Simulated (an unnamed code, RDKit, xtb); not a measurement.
**Solving BSi2H5Cl, step by step**

Given the formula BSi2H5Cl (odd number of electrons) and nothing else, which arrangement of the atoms is the most stable in the gas at 298.15 K, and what are its properties?

The funnel: GFN2-xTB relaxations, single points with a density functional, relaxations at PBE0-D3(BJ)/def2-SVP, harmonic vibrations, and a last energy at a higher level. All values are calculated.

4 further runs of the same task are left out: 4 set aside as unsound or not needed.

### Step 1. Possible bonding patterns

All bonding patterns within simple valence rules are listed by program: one Lewis structure each, at most two rings and one unusual centre or charged pair. That gives 18 candidates.

Candidates are built by distance geometry, with a force field where one applies, in up to four conformers (letters a to d). 3 starts with atoms placed at random are added, to find patterns that the rules miss.

### Step 2. Cheap relaxation of all starts

All 61 starts are relaxed the same way. One of them, c537a (enumerated, embedded by distance geometry and UFF), in full:

Input file start.xyz:

```xyz
9
c537a
B     -0.511577    -1.597776    -3.382997
Cl     0.044393    -3.328895    -3.003125
Si     0.471418    -0.214826    -0.429414
Si    -1.152283    -0.479688    -1.940026
H      0.866623    -1.535439     0.096901
H      0.054754     0.611729     0.652656
H      1.621072     0.393842    -1.113347
H     -2.321628    -1.107215    -1.281916
H     -1.564688     0.792417    -2.453954
```

Started as:

```console
$ xtb start.xyz --gfn 2 --opt --uhf 1
```

Output (excerpt; [...] marks lines left out):

```text
* xtb version 6.7.1
[...]
          :  # basis functions                  39          :
[...]
          :  # electrons                        23          :
[...]
          :  Hamiltonian                  GFN2-xTB          :
[...]
          :  net charge                          0          :
          :  unpaired electrons                  1          :
[...]
   *** convergence criteria satisfied after 16 iterations ***
[...]
   *** GEOMETRY OPTIMIZATION CONVERGED AFTER 13 ITERATIONS ***
[...]
   *** convergence criteria satisfied after 3 iterations ***
[...]
         ::                     SUMMARY                     ::
         :::::::::::::::::::::::::::::::::::::::::::::::::::::
         :: total energy             -11.710062257233 Eh    ::
         :: gradient norm              0.000266696079 Eh/a0 ::
         :: HOMO-LUMO gap              0.701153015336 eV    ::
         ::.................................................::
         :: SCC energy               -11.782858061324 Eh    ::
         :: -> isotropic ES            0.026016192720 Eh    ::
         :: -> anisotropic ES          0.002511443878 Eh    ::
         :: -> anisotropic XC          0.000944053455 Eh    ::
         :: -> dispersion             -0.006762301981 Eh    ::
         :: repulsion energy           0.072795804091 Eh    ::
         :: add. restraining           0.000000000000 Eh    ::
         :: total charge              -0.000000000000 e     ::
         :::::::::::::::::::::::::::::::::::::::::::::::::::::
[...]
        12        1.0000           -0.2918770              -7.9424 (HOMO)
        13        0.0000           -0.2661101              -7.2412 (LUMO)
[...]
          | TOTAL ENERGY              -11.710062257233 Eh   |
          | GRADIENT NORM               0.000266696079 Eh/α |
          | HOMO-LUMO GAP               0.701153015336 eV   |
           -------------------------------------------------
[...]
```

Hardware: 2 threads of Intel Xeon Platinum 8259CL at 2.50GHz (Skylake/Cascade Lake), shared host.

### Step 3. Distinct minima at GFN2-xTB

61 of the 61 relaxations converged; 28 ended on a minimum already found. 33 distinct structures remain, the lowest 22 here:

```
label             start             SMILES after     spin  energy (kcal/mol)           note
c752c             drawn          [SiH2]B[SiH2]Cl  doublet                0.0               
c752a             drawn          [SiH2]B[SiH2]Cl  doublet                0.2               
c752d             drawn          [SiH2]B[SiH2]Cl  doublet                0.7               
c752b             drawn          [SiH2]B[SiH2]Cl  doublet                1.3               
c397b             drawn          B[Si]([SiH3])Cl  doublet                1.6               
c397a             drawn          B[Si]([SiH3])Cl  doublet                1.7               
c590a             drawn           [SiH3]B[SiH]Cl  doublet                2.7               
c251c  drawn and random           B[SiH][SiH2]Cl  doublet                3.0               
c590c             drawn           [SiH3]B[SiH]Cl  doublet                3.4               
c251a             drawn           B[SiH][SiH2]Cl  doublet                3.8               
c251b             drawn           B[SiH][SiH2]Cl  doublet                3.9               
c348b  drawn and random   [SiH2][BH2][SiH][Cl] ‡  doublet                4.8               
c743a             drawn  [BH3][Si]([SiH2])[Cl] ‡  doublet                5.3               
c090a             drawn    [BH3][SiH][SiH][Cl] ‡  doublet                6.5               
c090c             drawn    [BH3][SiH][SiH][Cl] ‡  doublet                9.4               
 c858            random    [SiH3][BH2][Si][Cl] ‡  doublet                9.4               
c313b             drawn           [SiH3][SiH]BCl  doublet               11.8               
c313a             drawn           [SiH3][SiH]BCl  doublet               12.9               
c914b             drawn   [SiH2][SiH][BH2][Cl] ‡  doublet               13.7               
c914a             drawn   [SiH2][SiH][BH2][Cl] ‡  doublet               13.7               
c388d             drawn        [SiH2]B([SiH3])Cl  doublet               15.4  bonds changed
c625b             drawn        [SiH2]B([SiH3])Cl  doublet               15.6
```

‡ marks the bonded skeleton alone, with all bonds drawn single: no Lewis structure was assigned that passes a check against the bond lengths.

GFN2-xTB has no spin polarisation, so it can't rank spin states and is rough for open shells.

### Step 4. Screening with a density functional

A choice of the minima (the low ones first, few conformers of a pattern, up to a cap) and the lowest that fell apart get a single point at r2SCAN-D4/def2-SVP on the tight-binding geometry, and one at HF/STO-3G for comparison. Within 40 kcal/mol but not screened, among others: c752d, c752b, c251b, c858, c914a, c388d, c625b, c680c, c928a, c843c and 3 more. The first, c752c:

Input file input.yaml:

```yaml
crystal:
  periodic: [false, false, false]
  atoms:
    - symbol: B
      position_ang: [-0.599120, 1.831321, -1.338877]
    - symbol: Cl
      position_ang: [0.880566, -1.023433, -2.128067]
    - symbol: Si
      position_ang: [0.746278, 2.062110, -0.037269]
    - symbol: Si
      position_ang: [-0.697734, 0.272735, -2.516613]
    - symbol: H
      position_ang: [0.923905, 3.186922, 0.903044]
    - symbol: H
      position_ang: [1.874549, 1.186855, 0.304286]
    - symbol: H
      position_ang: [-1.432679, 2.659609, -1.458981]
    - symbol: H
      position_ang: [-1.869845, -0.619922, -2.403929]
    - symbol: H
      position_ang: [-0.581338, 0.481110, -3.974815]
basis:
  gaussian:
    orbitals: def2-SVP
magnetization:
  spin_polarized: true
  initial_magnetization: 1
hamiltonian:
  xc: r2scan
  dispersion: d4
scf:
  lower_state_search: "off"
output:
  orbitals: {seedname: orbitals}
```

Started as:

```console
$ dft run input.yaml --threads 2 --pin off --max-ram 4350MiB --events-out events.jsonl --progress --plain --runs-dir runs
```

Output (excerpt; [...] marks lines left out):

```text
Warning: RAYON_NUM_THREADS=2 ignored (pool sized by the plan → 2); use --threads N
Functional definition: r2SCAN
  name "r2SCAN"
[...]
1031 factors; their error is unknown
[...]
mean field -29022.64050835 eV, -1066.5623664297 hartree, gradient 4.3e-6 eV, S^2 0.756348; 0 other end points of the search recorded, 0 dependent functions left out
reference -29022.64051985 eV, -1066.5623668523 hartree; 28, 27 occupied and 65, 66 virtual orbitals, 1031 factors
Total energy: -29022.69742584 eV, -1066.5644581087 hartree
Checks for a lower state left out: stability, starts, cluster_reference, orbital_swaps, neighbouring_geometries, increment
```

Run time: 2.6 s. Hardware: 2 threads of Intel Xeon Platinum 8259CL at 2.50GHz (Skylake/Cascade Lake), shared host; peak memory 0.14 GiB.

Relative energies in kcal/mol, each column from its lowest structure that stays in one piece:

```
label                   SMILES     spin  GFN2-xTB  HF/STO-3G  r2SCAN-D4/def2-SVP
c313b           [SiH3][SiH]BCl  doublet      11.8        4.8                 0.0
c313a           [SiH3][SiH]BCl  doublet      12.9        4.9                 0.2
c397b          B[Si]([SiH3])Cl  doublet       1.6        0.0                 1.6
c397a          B[Si]([SiH3])Cl  doublet       1.7        0.0                 2.1
c590a           [SiH3]B[SiH]Cl  doublet       2.7       13.2                 3.5
c590c           [SiH3]B[SiH]Cl  doublet       3.4       13.0                 4.1
c251a           B[SiH][SiH2]Cl  doublet       3.8        3.1                 5.1
c752c          [SiH2]B[SiH2]Cl  doublet       0.0       12.1                 5.2
c251c           B[SiH][SiH2]Cl  doublet       3.0        4.6                 5.7
c752a          [SiH2]B[SiH2]Cl  doublet       0.2       12.5                 5.8
c348b   [SiH2][BH2][SiH][Cl] ‡  doublet       4.8       26.6                 6.2
c743a  [BH3][Si]([SiH2])[Cl] ‡  doublet       5.3       39.4                19.9
c090c    [BH3][SiH][SiH][Cl] ‡  doublet       9.4       43.3                22.1
c914b   [SiH2][SiH][BH2][Cl] ‡  doublet      13.7       39.7                24.6
c090a    [BH3][SiH][SiH][Cl] ‡  doublet       6.5       47.3                24.8
```

‡ marks the bonded skeleton alone, with all bonds drawn single: no Lewis structure was assigned that passes a check against the bond lengths.

Measured from c313b, GFN2-xTB misplaces c090a by 30 kcal/mol against r2SCAN-D4/def2-SVP, so minima dropped on its energies alone could hide the lowest isomer.

### Step 5. Patterns that tight binding lost

Some ordinary bonding patterns rearranged or fell apart under GFN2-xTB. Their starts are relaxed at r2SCAN-D4/def2-SVP instead (label ending in r). The first, c388ar:

Input file input.yaml:

```yaml
crystal:
  periodic: [false, false, false]
  atoms:
    - {symbol: B, position_ang: [-0.823240, 1.177987, -1.606266]}
    - {symbol: Cl, position_ang: [-1.904133, -1.695742, -2.809695]}
    - {symbol: Si, position_ang: [-1.869255, 1.151519, 0.018882]}
    - {symbol: Si, position_ang: [-0.192942, -0.548670, -2.333309]}
    - {symbol: H, position_ang: [-1.171704, 0.550010, 1.080851]}
    - {symbol: H, position_ang: [-2.238848, 2.536990, 0.351621]}
    - {symbol: H, position_ang: [-3.114948, 0.395658, -0.169381]}
    - {symbol: H, position_ang: [0.649920, -1.233747, -1.339043]}
    - {symbol: H, position_ang: [0.589186, -0.305782, -3.569700]}
basis:
  gaussian: {orbitals: def2-SVP}
magnetization: {spin_polarized: true, initial_magnetization: 1}
hamiltonian: {xc: {name: r2SCAN}, dispersion: d4}
relax: {f_tol: 0.01}
output: {orbitals: {seedname: orbitals}}
```

Started as:

```console
$ dft run input.yaml --threads 2 --pin off --max-ram 4350MiB --events-out events.jsonl --progress --plain --runs-dir runs
```

Output (excerpt; [...] marks lines left out):

```text
Warning: RAYON_NUM_THREADS=2 ignored (pool sized by the plan → 2); use --threads N
[...]
[... 2 set-up lines as earlier in the session ...]
[...]
1031 factors; their error is unknown
[...]
mean field -29021.31788874 eV, -1066.5137610553 hartree, gradient 4.5e-5 eV, S^2 0.755055; 5 other end points of the search recorded, 0 dependent functions left out
[...]
reference -29021.31790047 eV, -1066.5137614866 hartree; 28, 27 occupied and 65, 66 virtual orbitals, 1031 factors
[...]
Atom 4 at    -1.608054     0.663838     1.457725 Å, force     0.001145    -0.001973     0.003443 eV/Å
Atom 5 at    -1.844606     2.800455     0.325605 Å, force    -0.000826    -0.002253    -0.000816 eV/Å
Atom 6 at    -3.541046     1.085764     0.043547 Å, force    -0.000179    -0.000377    -0.000425 eV/Å
Atom 7 at     1.126184    -1.299174    -1.896114 Å, force     0.005456    -0.001511     0.000935 eV/Å
Atom 8 at     0.223930     0.053440    -3.715419 Å, force     0.000344     0.001253    -0.000282 eV/Å
Dipole moment:     0.084235     0.281065     0.150547 e Å
```

It took 1.7 min on 2 threads of Intel Xeon Platinum 8259CL at 2.50GHz (Skylake/Cascade Lake), shared host; peak memory 0.27 GiB.

Energies at r2SCAN-D4/def2-SVP after that relaxation, from the lowest structure of the screen (which was not relaxed at this level):

```
 label             SMILES     spin  energy (kcal/mol)
c388ar  [SiH3][B][SiH2]Cl  doublet               24.6
```

### Step 6. Third filter: density-functional geometries

6 candidates are relaxed at PBE0-D3(BJ)/def2-SVP (chosen among the lowest in one piece). The first, c313b:

Input file input.yaml:

```yaml
crystal:
  periodic: [false, false, false]
  atoms:
    - {symbol: B, position_ang: [0.455734, -1.660521, 0.459274]}
    - {symbol: Cl, position_ang: [-0.127346, -1.707470, 2.114770]}
    - {symbol: Si, position_ang: [-2.529105, 0.515922, -0.443176]}
    - {symbol: Si, position_ang: [-0.578903, -0.662694, -0.784260]}
    - {symbol: H, position_ang: [-2.465740, 1.322979, 0.780317]}
    - {symbol: H, position_ang: [-2.817536, 1.442622, -1.544732]}
    - {symbol: H, position_ang: [-3.698419, -0.364803, -0.316687]}
    - {symbol: H, position_ang: [-0.145529, -0.584824, -2.195280]}
    - {symbol: H, position_ang: [1.449215, -2.251814, 0.250195]}
basis:
  gaussian:
    orbitals: def2-SVP
magnetization:
  spin_polarized: true
  initial_magnetization: 1
hamiltonian:
  xc: pbe0
  dispersion: d3bj
relax:
  f_tol: 0.003
```

Started as:

```console
$ dft run input.yaml --threads 2 --pin off --max-ram 4350MiB --events-out events.jsonl --progress --plain --runs-dir runs
```

Output (excerpt; [...] marks lines left out):

```text
Warning: RAYON_NUM_THREADS=2 ignored (pool sized by the plan → 2); use --threads N
[...]
Functional definition: PBE0
  name "PBE0"
[...]
960 factors; integrals over basis functions are off by at most 3.5e-4 eV
[...]
mean field -29013.75818858 eV, -1066.2359471987 hartree, gradient 5.1e-5 eV, S^2 0.754498; 0 other end points of the search recorded, 0 dependent functions left out
[...]
Atom 4 at    -2.303056     1.476306     0.718915 Å, force     0.000110     0.000106     0.000255 eV/Å
Atom 5 at    -2.981934     1.270046    -1.611635 Å, force    -0.000333     0.000035     0.000063 eV/Å
Atom 6 at    -3.560005    -0.469304    -0.006642 Å, force    -0.000228    -0.000184     0.000024 eV/Å
Atom 7 at     0.041467    -0.433801    -2.272303 Å, force    -0.000310    -0.000005     0.000406 eV/Å
Atom 8 at     1.399084    -2.275144     0.291042 Å, force    -0.000101    -0.000200    -0.000112 eV/Å
Dipole moment:    -0.046026     0.103661    -0.196859 e Å
```

Wall time 98 s (2 threads of Intel Xeon Platinum 8259CL at 2.50GHz (Skylake/Cascade Lake), shared host); peak memory 0.29 GiB.

Energy change by step (eV): 0.0000, -0.0905, -0.1076, -0.1092, -0.1104, -0.1108, -0.1116, -0.1118, -0.1119, -0.1118, -0.1120, -0.1118, -0.1120, -0.1120, -0.1121, -0.1122, -0.1122, -0.1123, -0.1123, -0.1123, -0.1124, -0.1124, -0.1124, -0.1124, -0.1124, -0.1124, -0.1124.

After the run. Bond lengths: B1–Cl2 1.760 Å, B1–Si4 1.953 Å, Si3–Si4 2.331 Å, Si3–H5 1.495 Å, Si3–H6 1.494 Å, Si3–H7 1.495 Å, Si4–H8 1.493 Å, B1–H9 1.205 Å. Some angles: Cl2–B1–Si4 117.6°, B1–Si4–Si3 120.4°, Cl2–B1–H9 117.8°, Si4–B1–H9 124.6°, B1–Si4–H8 121.8°, Si3–Si4–H8 117.8°, Si4–Si3–H5 110.0°, Si4–Si3–H6 109.8°, Si4–Si3–H7 110.0°, H5–Si3–H6 109.2°.

### Step 7. Ranking at PBE0-D3(BJ)/def2-SVP

```
label     spin  r2SCAN-D4/def2-SVP (kcal/mol)  PBE0-D3(BJ)/def2-SVP, relaxed (kcal/mol)  time                   note
c313b  doublet                            0.0                                       0.0  98 s                       
c313a  doublet                            0.2                                       0.5  47 s                       
c397b  doublet                            1.6                                       1.6  58 s                       
c397a  doublet                            2.1                                       1.6  70 s  same minimum as c397b
c590a  doublet                            3.5                                       4.3  71 s                       
c590c  doublet                            4.1                                       4.4  55 s
```

c313b: Bond lengths: B1–Cl2 1.760 Å, B1–Si4 1.953 Å, Si3–Si4 2.331 Å, Si3–H5 1.495 Å, Si3–H6 1.494 Å, Si3–H7 1.495 Å, Si4–H8 1.493 Å, B1–H9 1.205 Å. Some angles: Cl2–B1–Si4 117.6°, B1–Si4–Si3 120.4°, Cl2–B1–H9 117.8°, Si4–B1–H9 124.6°, B1–Si4–H8 121.8°, Si3–Si4–H8 117.8°, Si4–Si3–H5 110.0°, Si4–Si3–H6 109.8°, Si4–Si3–H7 110.0°, H5–Si3–H6 109.2°.

c313a: Bond lengths: B1–Cl2 1.755 Å, B1–Si4 1.955 Å, Si3–Si4 2.328 Å, Si3–H5 1.496 Å, Si3–H6 1.494 Å, Si3–H7 1.496 Å, Si4–H8 1.494 Å, B1–H9 1.206 Å. Some angles: Cl2–B1–Si4 121.2°, B1–Si4–Si3 123.3°, Cl2–B1–H9 117.7°, Si4–B1–H9 121.0°, B1–Si4–H8 120.7°, Si3–Si4–H8 116.0°, Si4–Si3–H5 110.8°, Si4–Si3–H6 108.3°, Si4–Si3–H7 110.8°, H5–Si3–H6 109.3°.

c397b: Bond lengths: B1–Si3 1.922 Å, Cl2–Si3 2.071 Å, Si3–Si4 2.333 Å, B1–H5 1.205 Å, B1–H6 1.208 Å, Si4–H7 1.494 Å, Si4–H8 1.493 Å, Si4–H9 1.494 Å. Some angles: B1–Si3–Cl2 120.7°, B1–Si3–Si4 131.5°, Cl2–Si3–Si4 107.8°, Si3–B1–H5 120.9°, Si3–B1–H6 117.1°, Si3–Si4–H7 109.3°, Si3–Si4–H8 109.0°, Si3–Si4–H9 109.4°, H5–B1–H6 122.0°, H7–Si4–H8 110.0°.

c397a: Bond lengths: B1–Si3 1.922 Å, Cl2–Si3 2.071 Å, Si3–Si4 2.333 Å, B1–H5 1.205 Å, B1–H6 1.208 Å, Si4–H7 1.493 Å, Si4–H8 1.494 Å, Si4–H9 1.494 Å. Some angles: B1–Si3–Cl2 120.8°, B1–Si3–Si4 131.4°, Cl2–Si3–Si4 107.9°, Si3–B1–H5 121.0°, Si3–B1–H6 117.0°, Si3–Si4–H7 108.9°, Si3–Si4–H8 109.4°, Si3–Si4–H9 109.4°, H5–B1–H6 122.0°, H7–Si4–H8 110.0°.

### Step 8. Are they minima? Harmonic frequencies

The lowest few in one piece go on as finalists (c590c drops out). Harmonic vibrations at PBE0-D3(BJ)/def2-SVP test each finalist and give the zero-point energy and the thermal terms. The first, c313b:

Input file input.yaml:

```yaml
crystal:
  periodic: [false, false, false]
  atoms:
    - {symbol: B, position_ang: [0.369104, -1.672869, 0.461463]}
    - {symbol: Cl, position_ang: [-0.389965, -1.776509, 2.046086]}
    - {symbol: Si, position_ang: [-2.512623, 0.518156, -0.408909]}
    - {symbol: Si, position_ang: [-0.519701, -0.587484, -0.897595]}
    - {symbol: H, position_ang: [-2.303056, 1.476306, 0.718915]}
    - {symbol: H, position_ang: [-2.981934, 1.270046, -1.611635]}
    - {symbol: H, position_ang: [-3.560005, -0.469304, -0.006642]}
    - {symbol: H, position_ang: [0.041467, -0.433801, -2.272303]}
    - {symbol: H, position_ang: [1.399084, -2.275144, 0.291042]}
basis:
  gaussian:
    orbitals: def2-SVP
magnetization:
  spin_polarized: true
  initial_magnetization: 1
hamiltonian:
  xc: pbe0
  dispersion: d3bj
scf:
  lower_state_search: "off"
phonons: {}
```

Started as:

```console
$ dft run input.yaml --threads 2 --pin off --max-ram 4350MiB --events-out events.jsonl --progress --plain --runs-dir runs
```

Output (excerpt; [...] marks lines left out):

```text
Warning: RAYON_NUM_THREADS=2 ignored (pool sized by the plan → 2); use --threads N
[... 2 set-up lines as earlier in the session ...]
[...]
961 factors; integrals over basis functions are off by at most 2.8e-4 eV
[...]
mean field -29013.86751517 eV, -1066.2399648766 hartree, gradient 6.2e-6 eV, S^2 0.754734; 0 other end points of the search recorded, 0 dependent functions left out
[...]
Atom 7 at     0.041467    -0.433801    -2.272303 Å, force    -0.000338    -0.000007     0.000393 eV/Å
Atom 8 at     1.399084    -2.275144     0.291042 Å, force    -0.000091    -0.000205    -0.000121 eV/Å
Dipole moment:    -0.046025     0.103663    -0.196860 e Å
Vibrations: 34.44 61.86 123.08 259.39 267.45 428.23 501.04 515.85 629.07 670.59 754.86 837.19 869.92 927.34 932.96 1043.76 2225.52 2233.35 2237.31 2244.23 2654.94 cm⁻¹, zero-point energy 1.267886 eV
Checks for a lower state left out: stability, starts, cluster_reference, orbital_swaps, neighbouring_geometries, increment
```

Run time: 1.9 min. Hardware: 2 threads of Intel Xeon Platinum 8259CL at 2.50GHz (Skylake/Cascade Lake), shared host; peak memory 0.24 GiB.

### Step 9. Zero-point energy and free-energy terms

At 298.15 K and 1 atm, ideal gas, rigid rotor and harmonic oscillator:

```
label           SMILES     spin  point group  lowest mode (cm⁻¹)  zero-point (kcal/mol)  G − E (kcal/mol)
c313b   [SiH3][SiH]BCl  doublet           Cs                  34                   29.2               7.9
c313a   [SiH3][SiH]BCl  doublet           Cs                  53                   29.2               8.2
c397b  B[Si]([SiH3])Cl  doublet           Cs                  84                   29.6               8.9
c590a   [SiH3]B[SiH]Cl  doublet           Cs                  50                   29.2               8.3
```

[end of part 1 of 2]
